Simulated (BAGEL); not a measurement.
# singlet C2H5FNSi+: a chain of runs

Wanted: the energy (singlet C2H5FNSi+, HF/cc-pVDZ), then a single-point energy (doublet C2H5FNSi, NEVPT2(3,3)/cc-pVDZ) of C2H5FNSi. 

Program for the calculation: BAGEL 1.2.2.

3 further runs of the same task are left out: 3 set aside as unsound or not needed.

## Step 1: Starting point

C2H5FNSi+: 10 atoms, total charge +1, spin state singlet. SMILES of the parent species: `C=C[Si](N)F`. The N4–H10 distance was set to 1.362 Å, away from the relaxed value. That shape belongs to the parent species and isn't relaxed for this state.

Bond lengths: C1–C2 1.333 Å, C2–Si3 1.847 Å, Si3–N4 1.701 Å, Si3–F5 1.613 Å, C1–H6 1.086 Å, C1–H7 1.086 Å, C2–H8 1.088 Å, N4–H9 1.005 Å. Angles: C1–C2–Si3 123.0°, C2–Si3–N4 109.0°, C2–Si3–F5 107.0°, N4–Si3–F5 114.5°, C1–C2–H8 118.8°, Si3–C2–H8 118.1°, C2–C1–H6 122.1°, C2–C1–H7 121.6°, Si3–N4–H9 122.4°, H6–C1–H7 116.3°. A long bond or contact: N4–H10 1.362 Å.

## Step 2: A single-point energy at HF/cc-pVDZ (density fitting with svp-jkfit) (run 1)

File job.json:

```json
{ "bagel" : [

{
  "title" : "molecule",
  "basis" : "cc-pvdz.json",
  "df_basis" : "svp-jkfit",
  "geometry" : [
    { "atom" : "C", "xyz" : [ -0.95901333,  1.89486240, -2.15577878 ] },
    { "atom" : "C", "xyz" : [ -0.83788189, -0.62149691, -2.10872460 ] },
    { "atom" : "Si", "xyz" : [  1.69472907, -2.37176124, -0.46315109 ] },
    { "atom" : "N", "xyz" : [  2.62882069, -0.69066088,  2.11235665 ] },
    { "atom" : "F", "xyz" : [  0.60001072, -5.14531228,  0.16518285 ] },
    { "atom" : "H", "xyz" : [ -2.42203930,  2.89717314, -3.18983691 ] },
    { "atom" : "H", "xyz" : [  0.40990427,  3.05553219, -1.15932619 ] },
    { "atom" : "H", "xyz" : [ -2.22512984, -1.70071950, -3.17679780 ] },
    { "atom" : "H", "xyz" : [  4.24699317, -1.06010234,  3.03718861 ] },
    { "atom" : "H", "xyz" : [  0.94656382,  0.61019257,  3.56194477 ] }
  ]
},
{ "title" : "hf", "charge" : 1 },
{ "title" : "print", "file" : "orbitals.molden", "orbitals" : "true" }

]}
```

The basis set cc-pVDZ is read from a file made from the Basis Set Exchange's data (not shown).

The run is started by

```sh
$ BAGEL_NUM_THREADS=1 BAGEL job.json > job.out
```

The program printed:

```text
* using 1 threads per process

  ===============================================================
  ===============================================================

  *** Geometry ***

  { "atom" : "C", "xyz" : [     -0.959013,      1.894862,     -2.155779 ] },
  { "atom" : "C", "xyz" : [     -0.837882,     -0.621497,     -2.108725 ] },
  { "atom" : "Si", "xyz" : [      1.694729,     -2.371761,     -0.463151 ] },
  { "atom" : "N", "xyz" : [      2.628821,     -0.690661,      2.112357 ] },
  { "atom" : "F", "xyz" : [      0.600011,     -5.145312,      0.165183 ] },
  { "atom" : "H", "xyz" : [     -2.422039,      2.897173,     -3.189837 ] },
  { "atom" : "H", "xyz" : [      0.409904,      3.055532,     -1.159326 ] },
  { "atom" : "H", "xyz" : [     -2.225130,     -1.700719,     -3.176798 ] },
  { "atom" : "H", "xyz" : [      4.246993,     -1.060102,      3.037189 ] },
  { "atom" : "H", "xyz" : [      0.946564,      0.610193,      3.561945 ] },

  Number of auxiliary basis functions:      522

  Since a DF basis is specified, we compute 2- and 3-index integrals:
    o Being stored without compression. Storage requirement is 0.041 GB

  Number of basis functions:       99
  Number of electrons      :       47

    * METHOD: MOLECULE                             0.26

  *** RHF ***

  === Nuclear Repulsion ===
   217.6525547870

      * DIIS with orbital gradients will be used.

  === RHF iteration (cc-pvdz.json) ===
      0       -520.88330775          0.01519213           0.09
      1       -521.06910366          0.00995957           0.09
      2       -521.15964738          0.00146653           0.09
      3       -521.16248389          0.00050573           0.08
      4       -521.16277330          0.00017812           0.08
      5       -521.16284943          0.00008801           0.08
      6       -521.16286674          0.00003842           0.09
      7       -521.16287044          0.00001203           0.08
      8       -521.16287078          0.00000480           0.09
      9       -521.16287083          0.00000182           0.08
     10       -521.16287084          0.00000083           0.09
     11       -521.16287084          0.00000035           0.09
     12       -521.16287084          0.00000017           0.08
     13       -521.16287084          0.00000008           0.09
     14       -521.16287084          0.00000004           0.09
     15       -521.16287084          0.00000002           0.09
     16       -521.16287084          0.00000001           0.09
     17       -521.16287084          0.00000001           0.09
    * SCF iteration converged.

    * Permanent dipole moment:
           (   -0.823799,    -1.130205,     0.064881) a.u.

    * METHOD: HF                                   1.74

    * METHOD: PRINT                                0.02

  ===============================================================
```

Wall time 2.2 s (1 thread of Arm Neoverse V2, shared host); peak memory 0.15 GiB.

## Step 3: Doublet neutral C2H5FNSi: the energy at NEVPT2(3,3)/cc-pVDZ (density fitting with svp-jkfit) (run 2)

File input.json:

```json
{ "bagel" : [

{
  "title" : "molecule",
  "basis" : "cc-pvdz.json",
  "df_basis" : "svp-jkfit",
  "angstrom" : false,
  "geometry" : [
    { "atom" : "C", "xyz" : [ -0.95901333,  1.89486240, -2.15577878 ] },
    { "atom" : "C", "xyz" : [ -0.83788189, -0.62149691, -2.10872460 ] },
    { "atom" : "Si", "xyz" : [  1.69472907, -2.37176124, -0.46315109 ] },
    { "atom" : "N", "xyz" : [  2.62882069, -0.69066088,  2.11235665 ] },
    { "atom" : "F", "xyz" : [  0.60001072, -5.14531228,  0.16518285 ] },
    { "atom" : "H", "xyz" : [ -2.42203930,  2.89717314, -3.18983691 ] },
    { "atom" : "H", "xyz" : [  0.40990427,  3.05553219, -1.15932619 ] },
    { "atom" : "H", "xyz" : [ -2.22512984, -1.70071950, -3.17679780 ] },
    { "atom" : "H", "xyz" : [  4.24699317, -1.06010234,  3.03718861 ] },
    { "atom" : "H", "xyz" : [  0.94656382,  0.61019257,  3.56194477 ] }
  ]
},
{ "title" : "hf", "charge" : 1 },
{ "title" : "casscf", "nstate" : 1, "nact" : 3, "nclosed" : 22, "nspin" : 1, "active" : [20, 24, 26], "maxiter" : 200, "natocc" : true },
{
  "title" : "nevpt2",
  "nstate" : 1,
  "nact" : 3,
  "nclosed" : 22,
  "nspin" : 1,
  "active" : [20, 24, 26],
  "maxiter" : 200,
  "natocc" : true,
  "ncore" : 9
},
{ "title" : "print", "file" : "orbitals.molden", "orbitals" : true }

]}
```

The basis set cc-pVDZ is read from a file made from the Basis Set Exchange's data (not shown).

The run is started by

```sh
$ BAGEL_NUM_THREADS=1 BAGEL input.json > input.out
```

The program printed:

```text
* using 1 threads per process

  ===============================================================
  ===============================================================

  *** Geometry ***

  { "atom" : "C", "xyz" : [     -0.959013,      1.894862,     -2.155779 ] },
  { "atom" : "C", "xyz" : [     -0.837882,     -0.621497,     -2.108725 ] },
  { "atom" : "Si", "xyz" : [      1.694729,     -2.371761,     -0.463151 ] },
  { "atom" : "N", "xyz" : [      2.628821,     -0.690661,      2.112357 ] },
  { "atom" : "F", "xyz" : [      0.600011,     -5.145312,      0.165183 ] },
  { "atom" : "H", "xyz" : [     -2.422039,      2.897173,     -3.189837 ] },
  { "atom" : "H", "xyz" : [      0.409904,      3.055532,     -1.159326 ] },
  { "atom" : "H", "xyz" : [     -2.225130,     -1.700719,     -3.176798 ] },
  { "atom" : "H", "xyz" : [      4.246993,     -1.060102,      3.037189 ] },
  { "atom" : "H", "xyz" : [      0.946564,      0.610193,      3.561945 ] },

  Number of auxiliary basis functions:      522

  Since a DF basis is specified, we compute 2- and 3-index integrals:
    o Being stored without compression. Storage requirement is 0.041 GB

  Number of basis functions:       99
  Number of electrons      :       47

    * METHOD: MOLECULE                             0.26

  *** RHF ***

  === Nuclear Repulsion ===
   217.6525547870

      * DIIS with orbital gradients will be used.

  === RHF iteration (cc-pvdz.json) ===
      0       -520.88330775          0.01519213           0.07
      1       -521.06910366          0.00995957           0.07
      2       -521.15964738          0.00146653           0.07
      3       -521.16248389          0.00050573           0.07
      4       -521.16277330          0.00017812           0.07
      5       -521.16284943          0.00008801           0.07
      6       -521.16286674          0.00003842           0.07
      7       -521.16287044          0.00001203           0.07
      8       -521.16287078          0.00000480           0.07
      9       -521.16287083          0.00000182           0.07
     10       -521.16287084          0.00000083           0.07
     11       -521.16287084          0.00000035           0.07
     12       -521.16287084          0.00000017           0.07
     13       -521.16287084          0.00000008           0.07
     14       -521.16287084          0.00000004           0.07
     15       -521.16287084          0.00000002           0.07
     16       -521.16287084          0.00000001           0.07
     17       -521.16287084          0.00000001           0.07
    * SCF iteration converged.

    * Permanent dipole moment:
           (   -0.823799,    -1.130205,     0.064881) a.u.

    * METHOD: HF                                   1.48

  ---------------------------
      CASSCF calculation
  ---------------------------

    ==== Active orbitals : =====
         Orbital 20
         Orbital 24
         Orbital 26
    ============================

    * nstate   :      1
    * nclosed  :     22
    * nact     :      3
    * nvirt    :     74
  === CASSCF iteration (cc-pvdz.json) ===

    * Using the second-order algorithm

      0  0      -521.40776425     1.12e-02      0.03

      1  0      -521.44408309     1.06e-03      0.50

      2  0      -521.47011385     1.61e-03      0.43

      3  0      -521.47256466     1.69e-04      0.55

      4  0      -521.47259808     4.35e-05      0.58

      5  0      -521.47259904     1.28e-05      0.58

      6  0      -521.47259909     3.91e-06      0.57

      7  0      -521.47259910     1.20e-06      0.56

      8  0      -521.47259910     3.69e-07      0.57

      9  0      -521.47259910     1.15e-07      0.53

     10  0      -521.47259910     3.60e-08      0.49

     11  0      -521.47259910     1.14e-08      0.44

     12  0      -521.47259910     3.62e-09      0.41

    * Second-order optimization converged. *

     guess   0:   closed 1..                  open .1.

  === FCI iteration ===

      0  0      -521.44156792     6.07e-02      0.00
      1  0      -521.47234983     4.80e-03      0.00
      2  0      -521.47259125     8.79e-04      0.00
      3  0      -521.47259905     5.09e-05      0.00
      4  0      -521.47259910     1.10e-05      0.00
      5  0      -521.47259910     1.31e-06      0.00
      6  0      -521.47259910     2.18e-08      0.00
      7  0 *    -521.47259910     1.03e-15      0.00

     * ci vector, state   0, <S^2> = 0.7500
       2a.    -0.9855032618
       .a2    -0.1612762008

    * METHOD: CASSCF                               6.41

    * freezing 9 orbitals

  === DF-NEVPT2 calculation ===

    * 3-index integral transformation done
    * assembly done

      NEVPT2 correlation energy:   -0.6777981723      0.29

          (+0)     -0.5751526395
          (+0)'    -0.0280717719
          (+1)     -0.0172920220
          (+1)'    -0.0004564160
          (+2)     -0.0004590124
          (-1)     -0.0483112388
          (-1)'    -0.0013491955
          (-2)     -0.0067058762

      NEVPT2 total energy:       -522.1503972712

    * METHOD: NEVPT2                               0.46

    * METHOD: PRINT                                0.02

  ===============================================================
```

It took 9 s on 1 thread of Arm Neoverse V2, shared host; peak memory 0.15 GiB.

## Step 4: Summary of results

| quantity | value |
| --- | --- |
| run 1, HF/cc-pVDZ: total energy | -521.16287 Eh |
| run 1, HF/cc-pVDZ: HOMO energy | -16.03 eV |
| run 1, HF/cc-pVDZ: LUMO energy | -6.56 eV |
| run 1, HF/cc-pVDZ: HOMO–LUMO gap | 9.47 eV |
| doublet neutral C2H5FNSi: total energy | -522.15040 Eh |
